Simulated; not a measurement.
WAu:

```
CELL_PARAMETERS angstrom
0.00000 2.74798 2.74798
2.74798 0.00000 2.74798
2.74798 2.74798 0.00000
ATOMIC_POSITIONS crystal
W 0.00000 0.00000 0.00000
Au 0.75000 0.75000 0.75000
```

The cell was built by a generator and needn't be a form met in nature.

* Program: an electronic-structure code
* Task: relaxation of cell and atoms
* Functional: revPBE
* Potentials or basis: built-in PAW
* Cutoff: 420 eV (not typed: the program's choice for these potentials)
* k mesh: 8 × 8 × 8
* Occupations: fermi-dirac, width 0.05 eV
* Spin: no spin polarisation

At the start: volume 20.75 Å³/atom.

How do energy, volume and symmetry change on relaxing?

It ends after 6 steps and the volume is 24.95 Å³/atom (+20.2 %); space group F-43m (No. 216, to 0.05 Å).

The path:
| step | energy change (eV) | largest force (eV/Å) | volume (Å³) |
| --- | --- | --- | --- |
| 1 | 0.0000 | 0.0000 | 41.50 |
| 2 | -0.7264 | 0.0000 | 47.87 |
| 3 | -0.7569 | 0.0000 | 49.31 |
| 4 | -0.7594 | 0.0000 | 49.86 |
| 5 | -0.7594 | 0.0000 | 49.90 |
| 6 | -0.7627 | 0.0000 | 49.90 |

Final structure:
```cif
data_structure
_symmetry_space_group_name_H-M 'P 1'
_symmetry_Int_Tables_number 1
_cell_length_a 4.1324
_cell_length_b 4.1324
_cell_length_c 4.1324
_cell_angle_alpha 60.000
_cell_angle_beta 60.000
_cell_angle_gamma 60.000
_cell_volume 49.90
loop_
_atom_site_label
_atom_site_type_symbol
_atom_site_fract_x
_atom_site_fract_y
_atom_site_fract_z
_atom_site_occupancy
W1 W 0.00000 0.00000 0.00000 1
Au1 Au 0.75000 0.75000 0.75000 1
```

Caveat: the volume moved by over 15 %; the plane-wave basis is chosen anew once the cell has moved, so the energies of steps on either side of that aren't comparable; the PAW data sets come from PBE, with cores solved anew for the run's functional, which leaves a small shift of forces and pressure.

Run time: the revPBE cell relaxation behind this (2 atoms in its input) took 8.7 s (wall time) on 2 threads of Arm Neoverse V2, with a peak memory of 0.33 GiB. Command: `dft run input.yaml --threads 2 --pin off --max-ram 5632MiB --backend cpu --events-out ev --progress --plain --runs-dir out`. The host was shared, and the program was a development build.
